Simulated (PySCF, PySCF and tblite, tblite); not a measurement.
# C6H11NSi: a path driven as ring inversion, and NMR exchange, part 2 of 4

PySCF and tblite. Atoms count from 0.

## 12. Shieldings, saddle of leg 1: BP86/pcSseg-1

What the job is given:

```
{"job": {"kind": "nmr", "xc": "BP86", "basis": "pcSseg-1", "pop": false}, "charge": 0, "multiplicity": 1}
N      3.067933     0.994819    -1.384713
C      2.299522     0.838847    -0.550249
C      1.319067     0.630295     0.471448
C      0.998252    -0.867251     0.582675
C      0.024401    -1.318518    -0.504072
C     -1.427202    -1.019373    -0.133982
C     -1.743072     0.471184     0.090120
Si    -0.253854     1.657449     0.042368
H      1.757721     0.983048     1.409843
H      1.926842    -1.440856     0.509287
H      0.563106    -1.068902     1.564422
H      0.123033    -2.396578    -0.653633
H      0.283402    -0.831433    -1.447678
H     -1.662387    -1.578300     0.775357
H     -2.070989    -1.412776    -0.923277
H     -2.459182     0.806791    -0.660134
H     -2.252468     0.587729     1.047301
H     -0.399024     2.712573     1.052748
H     -0.095101     2.251251    -1.287832
```

The log of the run:

```text
coarse grid: 16024 points
cycle   1  E = -579.2853671212  dE =  6.875e-01  |g| = 6.767e-01  |ddm| = 4.017e+00
cycle   2  E = -578.9668452163  dE =  3.185e-01  |g| = 1.324e+00  |ddm| = 1.958e+00
cycle   3  E = -579.3677633430  dE = -4.009e-01  |g| = 4.154e-01  |ddm| = 1.430e+00
cycle   4  E = -579.4047944814  dE = -3.703e-02  |g| = 9.187e-02  |ddm| = 3.301e-01
cycle   5  E = -579.4067729029  dE = -1.978e-03  |g| = 2.158e-02  |ddm| = 1.208e-01
cycle   6  E = -579.4068839541  dE = -1.111e-04  |g| = 6.891e-03  |ddm| = 3.284e-02
cycle   7  E = -579.4068976970  dE = -1.374e-05  |g| = 1.398e-03  |ddm| = 1.018e-02
cycle   8  E = -579.4068979449  dE = -2.479e-07  |g| = 4.889e-04  |ddm| = 1.776e-03
final grid: 149264 points
cycle   9  E = -579.4711536954  dE = -6.872e-05  |g| = 5.480e-03  |ddm| = 4.160e-02
cycle  10  E = -579.4711396136  dE =  1.408e-05  |g| = 9.132e-03  |ddm| = 1.281e-02
cycle  11  E = -579.4711606051  dE = -2.099e-05  |g| = 1.613e-03  |ddm| = 8.540e-03
cycle  12  E = -579.4711609301  dE = -3.250e-07  |g| = 1.098e-03  |ddm| = 1.734e-03
cycle  13  E = -579.4711611598  dE = -2.297e-07  |g| = 1.399e-04  |ddm| = 9.504e-04
cycle  14  E = -579.4711611646  dE = -4.827e-09  |g| = 3.617e-05  |ddm| = 2.012e-04
cycle  15  E = -579.4711611649  dE = -3.224e-10  |g| = 1.048e-05  |ddm| = 5.675e-05
converged SCF energy = -579.4711611649

GIAO shielding tensors (ppm)
atom      isotropic    diamagn.    paramagn.     s11        s22        s33       span
  0 N      -23.062     341.798    -364.861   -199.881   -158.977    289.670    489.551
  1 C       57.838     258.958    -201.120    -65.636    -50.570    289.721    355.357
  2 C      172.296     253.752     -81.456    161.846    171.559    183.482     21.635
  3 C      149.374     247.591     -98.216    139.827    150.410    157.887     18.060
  4 C      152.499     249.848     -97.349    148.318    151.235    157.944      9.626
  5 C      156.209     245.656     -89.447    150.292    152.477    165.858     15.566
  6 C      180.008     251.336     -71.329    162.986    177.221    199.816     36.830
  7 Si     375.298     880.538    -505.241    339.071    377.332    409.491     70.420
  8 H       29.414      28.893       0.521     25.127     27.177     35.938     10.811
  9 H       29.341      30.565      -1.224     24.600     28.227     35.197     10.597
 10 H       30.381      31.808      -1.426     26.878     28.801     35.465      8.587
 11 H       29.988      30.497      -0.509     24.755     28.396     36.812     12.057
 12 H       30.172      32.483      -2.311     26.990     29.625     33.901      6.912
 13 H       30.165      30.562      -0.396     25.228     29.203     36.065     10.836
 14 H       29.510      29.638      -0.127     23.985     28.394     36.152     12.167
 15 H       30.482      29.712       0.770     25.431     28.455     37.561     12.130
 16 H       30.567      30.101       0.467     25.370     28.716     37.616     12.247
 17 H       27.273      28.766      -1.493     23.940     25.175     32.706      8.765
 18 H       27.181      29.392      -2.211     23.865     25.890     31.788      7.924
```

Wall time 31 s (1 thread of Intel Xeon 6975P-C, shared host); peak memory 0.71 GiB.

Key values: HOMO -7.08 eV, LUMO -0.66 eV; dipole 4.57 D.

## 13. Shieldings, end: BP86/pcSseg-1

What the job is given:

```
{"job": {"kind": "nmr", "xc": "BP86", "basis": "pcSseg-1", "pop": false}, "charge": 0, "multiplicity": 1}
N      3.248211     1.996456    -0.291186
C      2.321058     1.416309     0.048617
C      1.149088     0.698849     0.440307
C      1.190040    -0.736906    -0.101078
C     -0.044002    -1.541634     0.300526
C     -1.325880    -1.072070    -0.384849
C     -1.775391     0.308867     0.093589
Si    -0.420171     1.607789    -0.193610
H      1.133869     0.667511     1.535554
H      1.269252    -0.711418    -1.190969
H      2.084206    -1.240206     0.279539
H     -0.174017    -1.490287     1.384987
H      0.129331    -2.588816     0.040136
H     -2.117569    -1.800085    -0.186646
H     -1.165751    -1.050520    -1.465553
H     -2.693014     0.589177    -0.423443
H     -2.025185     0.251319     1.155077
H     -0.635601     2.826243     0.589104
H     -0.260968     1.905089    -1.619660
```

The log of the run:

```text
coarse grid: 16024 points
cycle   1  E = -579.2929910606  dE =  6.897e-01  |g| = 6.793e-01  |ddm| = 4.038e+00
cycle   2  E = -578.9763465271  dE =  3.166e-01  |g| = 1.326e+00  |ddm| = 2.000e+00
cycle   3  E = -579.3772261372  dE = -4.009e-01  |g| = 4.104e-01  |ddm| = 1.457e+00
cycle   4  E = -579.4131436626  dE = -3.592e-02  |g| = 9.400e-02  |ddm| = 3.371e-01
cycle   5  E = -579.4152171130  dE = -2.073e-03  |g| = 2.347e-02  |ddm| = 1.268e-01
cycle   6  E = -579.4153560047  dE = -1.389e-04  |g| = 5.759e-03  |ddm| = 3.444e-02
cycle   7  E = -579.4153658314  dE = -9.827e-06  |g| = 1.186e-03  |ddm| = 9.158e-03
final grid: 149264 points
cycle   8  E = -579.4808889346  dE = -7.257e-05  |g| = 6.609e-03  |ddm| = 4.175e-02
cycle   9  E = -579.4808693010  dE =  1.963e-05  |g| = 1.086e-02  |ddm| = 1.546e-02
cycle  10  E = -579.4808999270  dE = -3.063e-05  |g| = 8.448e-04  |ddm| = 1.022e-02
cycle  11  E = -579.4809000894  dE = -1.624e-07  |g| = 3.849e-04  |ddm| = 1.571e-03
cycle  12  E = -579.4809001094  dE = -2.001e-08  |g| = 2.596e-04  |ddm| = 4.991e-04
cycle  13  E = -579.4809001235  dE = -1.412e-08  |g| = 4.966e-05  |ddm| = 2.011e-04
cycle  14  E = -579.4809001241  dE = -5.384e-10  |g| = 1.469e-05  |ddm| = 5.470e-05
converged SCF energy = -579.4809001241

GIAO shielding tensors (ppm)
atom      isotropic    diamagn.    paramagn.     s11        s22        s33       span
  0 N      -23.212     341.566    -364.779   -188.192   -168.443    286.998    475.190
  1 C       60.411     257.075    -196.664    -58.772    -52.385    292.392    351.164
  2 C      169.030     252.940     -83.910    150.558    171.853    184.678     34.120
  3 C      146.183     248.046    -101.863    136.878    142.370    159.301     22.422
  4 C      148.232     248.108     -99.876    143.216    150.520    150.961      7.744
  5 C      151.813     248.002     -96.189    143.136    151.547    160.755     17.619
  6 C      169.126     251.769     -82.643    153.932    172.239    181.208     27.276
  7 Si     373.533     880.852    -507.319    345.878    373.297    401.423     55.545
  8 H       29.962      30.229      -0.267     25.766     29.565     34.553      8.787
  9 H       30.098      31.774      -1.676     27.112     29.063     34.120      7.008
 10 H       29.183      30.213      -1.030     24.029     28.606     34.913     10.884
 11 H       30.623      31.674      -1.050     27.223     29.210     35.437      8.214
 12 H       29.706      29.852      -0.147     24.457     28.301     36.360     11.903
 13 H       29.466      29.389       0.077     24.014     27.990     36.394     12.381
 14 H       30.286      31.278      -0.992     27.160     28.439     35.260      8.100
 15 H       30.608      29.289       1.319     25.920     27.962     37.941     12.021
 16 H       30.919      30.947      -0.027     27.342     28.657     36.760      9.418
 17 H       27.280      28.704      -1.424     24.142     24.978     32.720      8.578
 18 H       27.429      29.485      -2.056     24.455     25.756     32.076      7.621
```

Wall time 30 s (1 thread of Intel Xeon 6975P-C, shared host); peak memory 0.71 GiB.

Key values: HOMO -7.05 eV, LUMO -0.34 eV; dipole 4.88 D.

## 14. Single-point energy, minimum 1: BP86/pcSseg-1

What the job is given:

```
{"job": {"kind": "sp", "xc": "BP86", "basis": "pcSseg-1", "pop": false}, "charge": 0, "multiplicity": 1}
N      3.122731     0.907258    -1.318177
C      2.314539     0.797931    -0.514179
C      1.281926     0.652460     0.464441
C      0.923908    -0.833847     0.634887
C      0.029217    -1.318483    -0.504432
C     -1.445947    -0.942668    -0.314930
C     -1.663254     0.435461     0.325348
Si    -0.270411     1.656491    -0.086805
H      1.675546     1.046588     1.406628
H      1.843392    -1.425848     0.656609
H      0.416792    -0.978723     1.590744
H      0.103246    -2.404548    -0.594177
H      0.405294    -0.892504    -1.438329
H     -1.932245    -1.700740     0.304674
H     -1.931910    -0.967698    -1.291909
H     -2.635167     0.825218     0.026087
H     -1.707738     0.325045     1.411070
H     -0.361801     2.880329     0.715212
H     -0.211450     1.976980    -1.513868
```

The log of the run:

```text
coarse grid: 16024 points
cycle   1  E = -579.2850451417  dE =  6.912e-01  |g| = 6.789e-01  |ddm| = 4.028e+00
cycle   2  E = -578.9627493710  dE =  3.223e-01  |g| = 1.330e+00  |ddm| = 1.973e+00
cycle   3  E = -579.3697806015  dE = -4.070e-01  |g| = 4.070e-01  |ddm| = 1.437e+00
cycle   4  E = -579.4050012510  dE = -3.522e-02  |g| = 9.638e-02  |ddm| = 3.283e-01
cycle   5  E = -579.4071781504  dE = -2.177e-03  |g| = 2.181e-02  |ddm| = 1.254e-01
cycle   6  E = -579.4072903480  dE = -1.122e-04  |g| = 6.944e-03  |ddm| = 3.330e-02
cycle   7  E = -579.4073047670  dE = -1.442e-05  |g| = 1.353e-03  |ddm| = 1.030e-02
cycle   8  E = -579.4073052876  dE = -5.206e-07  |g| = 4.936e-04  |ddm| = 1.736e-03
final grid: 149264 points
cycle   9  E = -579.4727547426  dE = -8.296e-05  |g| = 5.831e-03  |ddm| = 4.769e-02
cycle  10  E = -579.4727405205  dE =  1.422e-05  |g| = 9.370e-03  |ddm| = 1.351e-02
cycle  11  E = -579.4727624759  dE = -2.196e-05  |g| = 1.825e-03  |ddm| = 8.920e-03
cycle  12  E = -579.4727629273  dE = -4.514e-07  |g| = 1.212e-03  |ddm| = 1.995e-03
cycle  13  E = -579.4727632499  dE = -3.226e-07  |g| = 1.441e-04  |ddm| = 1.032e-03
cycle  14  E = -579.4727632548  dE = -4.948e-09  |g| = 4.072e-05  |ddm| = 2.163e-04
cycle  15  E = -579.4727632553  dE = -4.288e-10  |g| = 9.482e-06  |ddm| = 6.499e-05
converged SCF energy = -579.4727632553
```

Run time: 22 s. Hardware: 1 thread of Intel Xeon 6975P-C, shared host; peak memory 0.51 GiB.

This run: HOMO -7.09 eV, LUMO -0.60 eV; dipole 4.56 D.

**Single-point energy, saddle of leg 2: BP86/pcSseg-1**

What the job is given:

```
{"job": {"kind": "sp", "xc": "BP86", "basis": "pcSseg-1", "pop": false}, "charge": 0, "multiplicity": 1}
N      2.708591     0.713181    -1.781289
C      2.090906     0.702481    -0.816893
C      1.294786     0.688395     0.371005
C      0.932956    -0.754045     0.756327
C      0.082423    -1.447084    -0.307058
C     -1.323917    -0.850332    -0.535068
C     -1.649710     0.382500     0.312349
Si    -0.314982     1.716212     0.111016
H      1.900139     1.132182     1.167858
H      1.852111    -1.333410     0.887987
H      0.411796    -0.746418     1.715447
H     -0.015898    -2.497291    -0.023228
H      0.640790    -1.422002    -1.245725
H     -2.075215    -1.618625    -0.336035
H     -1.424484    -0.575943    -1.586967
H     -2.627636     0.760210     0.013278
H     -1.744500     0.094052     1.360654
H     -0.402696     2.738762     1.159040
H     -0.335459     2.317173    -1.222698
```

The log of the run:

```text
coarse grid: 16024 points
cycle   1  E = -579.2836493868  dE =  6.841e-01  |g| = 6.777e-01  |ddm| = 4.037e+00
cycle   2  E = -578.9619488597  dE =  3.217e-01  |g| = 1.325e+00  |ddm| = 1.982e+00
cycle   3  E = -579.3682798483  dE = -4.063e-01  |g| = 4.062e-01  |ddm| = 1.445e+00
cycle   4  E = -579.4033051301  dE = -3.503e-02  |g| = 9.739e-02  |ddm| = 3.284e-01
cycle   5  E = -579.4055284963  dE = -2.223e-03  |g| = 2.024e-02  |ddm| = 1.225e-01
cycle   6  E = -579.4056215893  dE = -9.309e-05  |g| = 7.269e-03  |ddm| = 3.130e-02
cycle   7  E = -579.4056368369  dE = -1.525e-05  |g| = 1.310e-03  |ddm| = 1.043e-02
cycle   8  E = -579.4056369045  dE = -6.765e-08  |g| = 4.794e-04  |ddm| = 1.669e-03
final grid: 149264 points
cycle   9  E = -579.4725263721  dE = -9.009e-05  |g| = 6.187e-03  |ddm| = 4.850e-02
cycle  10  E = -579.4725089854  dE =  1.739e-05  |g| = 1.016e-02  |ddm| = 1.405e-02
cycle  11  E = -579.4725346903  dE = -2.570e-05  |g| = 2.169e-03  |ddm| = 9.627e-03
cycle  12  E = -579.4725354040  dE = -7.137e-07  |g| = 1.300e-03  |ddm| = 2.235e-03
cycle  13  E = -579.4725357573  dE = -3.533e-07  |g| = 1.182e-04  |ddm| = 1.125e-03
cycle  14  E = -579.4725357605  dE = -3.141e-09  |g| = 4.390e-05  |ddm| = 1.937e-04
cycle  15  E = -579.4725357609  dE = -4.879e-10  |g| = 1.077e-05  |ddm| = 6.551e-05
converged SCF energy = -579.4725357609
```

It took 22 s on 1 thread of Intel Xeon 6975P-C, shared host; peak memory 0.51 GiB.

In short: HOMO -7.08 eV, LUMO -0.63 eV; dipole 4.36 D.

## 15. Single-point energy, minimum 2: BP86/pcSseg-1

What the job is given:

```
{"job": {"kind": "sp", "xc": "BP86", "basis": "pcSseg-1", "pop": false}, "charge": 0, "multiplicity": 1}
N      2.070776     0.557503    -2.209999
C      1.725826     0.619095    -1.119304
C      1.272828     0.704250     0.233017
C      0.999168    -0.689214     0.817509
C      0.048963    -1.533578    -0.039660
C     -1.080800    -0.751788    -0.719502
C     -1.659964     0.356317     0.162081
Si    -0.356164     1.725313     0.361969
H      2.067267     1.187811     0.809885
H      1.939228    -1.235735     0.935141
H      0.576961    -0.554680     1.816971
H     -0.380407    -2.308329     0.600909
H      0.623351    -2.038308    -0.819941
H     -1.866816    -1.458378    -0.998014
H     -0.706552    -0.309513    -1.645867
H     -2.567572     0.745844    -0.299387
H     -1.957858    -0.062614     1.124714
H     -0.391713     2.340448     1.693310
H     -0.412406     2.726686    -0.702524
```

The log of the run:

```text
coarse grid: 16024 points
cycle   1  E = -579.2871541266  dE =  6.913e-01  |g| = 6.771e-01  |ddm| = 4.044e+00
cycle   2  E = -578.9640086321  dE =  3.231e-01  |g| = 1.322e+00  |ddm| = 1.997e+00
cycle   3  E = -579.3728146059  dE = -4.088e-01  |g| = 4.004e-01  |ddm| = 1.459e+00
cycle   4  E = -579.4067390656  dE = -3.392e-02  |g| = 9.900e-02  |ddm| = 3.276e-01
cycle   5  E = -579.4090328125  dE = -2.294e-03  |g| = 1.867e-02  |ddm| = 1.222e-01
cycle   6  E = -579.4091066890  dE = -7.388e-05  |g| = 7.440e-03  |ddm| = 2.949e-02
cycle   7  E = -579.4091224393  dE = -1.575e-05  |g| = 1.259e-03  |ddm| = 1.039e-02
cycle   8  E = -579.4091227868  dE = -3.476e-07  |g| = 4.502e-04  |ddm| = 1.570e-03
final grid: 149264 points
cycle   9  E = -579.4748652842  dE = -8.289e-05  |g| = 5.769e-03  |ddm| = 4.417e-02
cycle  10  E = -579.4748498762  dE =  1.541e-05  |g| = 9.739e-03  |ddm| = 1.344e-02
cycle  11  E = -579.4748722078  dE = -2.233e-05  |g| = 2.545e-03  |ddm| = 9.170e-03
cycle  12  E = -579.4748733884  dE = -1.181e-06  |g| = 1.202e-03  |ddm| = 2.400e-03
cycle  13  E = -579.4748736934  dE = -3.051e-07  |g| = 1.134e-04  |ddm| = 1.104e-03
cycle  14  E = -579.4748736963  dE = -2.911e-09  |g| = 4.259e-05  |ddm| = 1.740e-04
cycle  15  E = -579.4748736968  dE = -4.586e-10  |g| = 1.098e-05  |ddm| = 6.095e-05
converged SCF energy = -579.4748736968
```

It took 23 s on 1 thread of Intel Xeon 6975P-C, shared host; peak memory 0.51 GiB.

In short: HOMO -7.02 eV, LUMO -0.50 eV; dipole 4.07 D.

Single-point energy, minimum 3: BP86/pcSseg-1:

What the job is given:

```
{"job": {"kind": "sp", "xc": "BP86", "basis": "pcSseg-1", "pop": false}, "charge": 0, "multiplicity": 1}
N      1.786612     1.086291    -2.278081
C      1.560347     0.928963    -1.166176
C      1.262850     0.722152     0.218678
C      1.249623    -0.785126     0.540758
C     -0.136142    -1.434997     0.459543
C     -0.982084    -0.896530    -0.693848
C     -1.656965     0.424701    -0.312507
Si    -0.426015     1.565368     0.581879
H      2.060523     1.210004     0.785957
H      1.924196    -1.296259    -0.152855
H      1.646675    -0.933071     1.547289
H     -0.677764    -1.266658     1.394265
H     -0.000898    -2.513498     0.350932
H     -1.746085    -1.629850    -0.963158
H     -0.347419    -0.749842    -1.570040
H     -2.054360     0.901656    -1.208966
H     -2.513248     0.216769     0.331379
H     -0.608613     1.572126     2.039149
H     -0.410956     2.932607     0.061062
```

The log of the run:

```text
coarse grid: 16024 points
cycle   1  E = -579.2851684052  dE =  6.957e-01  |g| = 6.771e-01  |ddm| = 4.023e+00
cycle   2  E = -578.9606088873  dE =  3.246e-01  |g| = 1.325e+00  |ddm| = 1.982e+00
cycle   3  E = -579.3698268468  dE = -4.092e-01  |g| = 4.046e-01  |ddm| = 1.452e+00
cycle   4  E = -579.4047088994  dE = -3.488e-02  |g| = 9.644e-02  |ddm| = 3.270e-01
cycle   5  E = -579.4068931677  dE = -2.184e-03  |g| = 1.886e-02  |ddm| = 1.237e-01
cycle   6  E = -579.4069719933  dE = -7.883e-05  |g| = 6.778e-03  |ddm| = 2.934e-02
cycle   7  E = -579.4069847332  dE = -1.274e-05  |g| = 1.317e-03  |ddm| = 9.781e-03
cycle   8  E = -579.4069851194  dE = -3.862e-07  |g| = 4.442e-04  |ddm| = 1.618e-03
final grid: 149264 points
cycle   9  E = -579.4724515115  dE = -7.723e-05  |g| = 5.952e-03  |ddm| = 5.244e-02
cycle  10  E = -579.4724336224  dE =  1.789e-05  |g| = 1.025e-02  |ddm| = 1.413e-02
cycle  11  E = -579.4724591904  dE = -2.557e-05  |g| = 2.336e-03  |ddm| = 9.553e-03
cycle  12  E = -579.4724601589  dE = -9.685e-07  |g| = 1.118e-03  |ddm| = 2.233e-03
cycle  13  E = -579.4724604446  dE = -2.857e-07  |g| = 1.156e-04  |ddm| = 1.031e-03
cycle  14  E = -579.4724604416  dE =  3.008e-09  |g| = 3.756e-05  |ddm| = 1.747e-04
cycle  15  E = -579.4724604419  dE = -3.395e-10  |g| = 1.125e-05  |ddm| = 5.275e-05
converged SCF energy = -579.4724604419
```

It took 23 s on 1 thread of Intel Xeon 6975P-C, shared host; peak memory 0.51 GiB.

This run: HOMO -7.04 eV, LUMO -0.49 eV; dipole 3.95 D.

## 16. Single-point energy, saddle of leg 4: BP86/pcSseg-1

What the job is given:

```
{"job": {"kind": "sp", "xc": "BP86", "basis": "pcSseg-1", "pop": false}, "charge": 0, "multiplicity": 1}
N      2.524225     1.569522    -1.773452
C      1.981842     1.201317    -0.834376
C      1.275094     0.716942     0.311972
C      1.246071    -0.827202     0.276441
C     -0.130643    -1.448198     0.499340
C     -1.132562    -1.022575    -0.573135
C     -1.747622     0.341502    -0.259036
Si    -0.450318     1.583939     0.366455
H      1.832898     1.054448     1.190510
H      1.615754    -1.164908    -0.696666
H      1.935624    -1.213867     1.030903
H     -0.512882    -1.171761     1.485368
H     -0.013135    -2.534543     0.481723
H     -1.927291    -1.768548    -0.653020
H     -0.623487    -0.984707    -1.539114
H     -2.258404     0.723340    -1.143206
H     -2.515585     0.215593     0.506062
H     -0.699468     1.932283     1.773206
H     -0.400111     2.797423    -0.449974
```

The log of the run:

```text
coarse grid: 16024 points
cycle   1  E = -579.2815909900  dE =  6.869e-01  |g| = 6.811e-01  |ddm| = 4.013e+00
cycle   2  E = -578.9498169195  dE =  3.318e-01  |g| = 1.344e+00  |ddm| = 1.997e+00
cycle   3  E = -579.3647118795  dE = -4.149e-01  |g| = 4.187e-01  |ddm| = 1.471e+00
cycle   4  E = -579.4025433418  dE = -3.783e-02  |g| = 9.100e-02  |ddm| = 3.345e-01
cycle   5  E = -579.4044943036  dE = -1.951e-03  |g| = 2.140e-02  |ddm| = 1.222e-01
cycle   6  E = -579.4046023721  dE = -1.081e-04  |g| = 6.493e-03  |ddm| = 3.251e-02
cycle   7  E = -579.4046149692  dE = -1.260e-05  |g| = 1.238e-03  |ddm| = 9.935e-03
cycle   8  E = -579.4046153060  dE = -3.367e-07  |g| = 4.636e-04  |ddm| = 1.600e-03
final grid: 149264 points
cycle   9  E = -579.4708215548  dE = -7.791e-05  |g| = 6.143e-03  |ddm| = 4.644e-02
cycle  10  E = -579.4708055015  dE =  1.605e-05  |g| = 9.821e-03  |ddm| = 1.375e-02
cycle  11  E = -579.4708306082  dE = -2.511e-05  |g| = 1.252e-03  |ddm| = 9.247e-03
cycle  12  E = -579.4708307615  dE = -1.534e-07  |g| = 9.816e-04  |ddm| = 1.632e-03
cycle  13  E = -579.4708309683  dE = -2.068e-07  |g| = 1.511e-04  |ddm| = 8.018e-04
cycle  14  E = -579.4708309734  dE = -5.081e-09  |g| = 4.069e-05  |ddm| = 2.002e-04
cycle  15  E = -579.4708309738  dE = -4.102e-10  |g| = 1.052e-05  |ddm| = 5.811e-05
converged SCF energy = -579.4708309738
```

Run time: 22 s. Hardware: 1 thread of Intel Xeon 6975P-C, shared host; peak memory 0.51 GiB.

Key values: HOMO -7.02 eV, LUMO -0.52 eV; dipole 4.45 D.

[end of part 2 of 4]
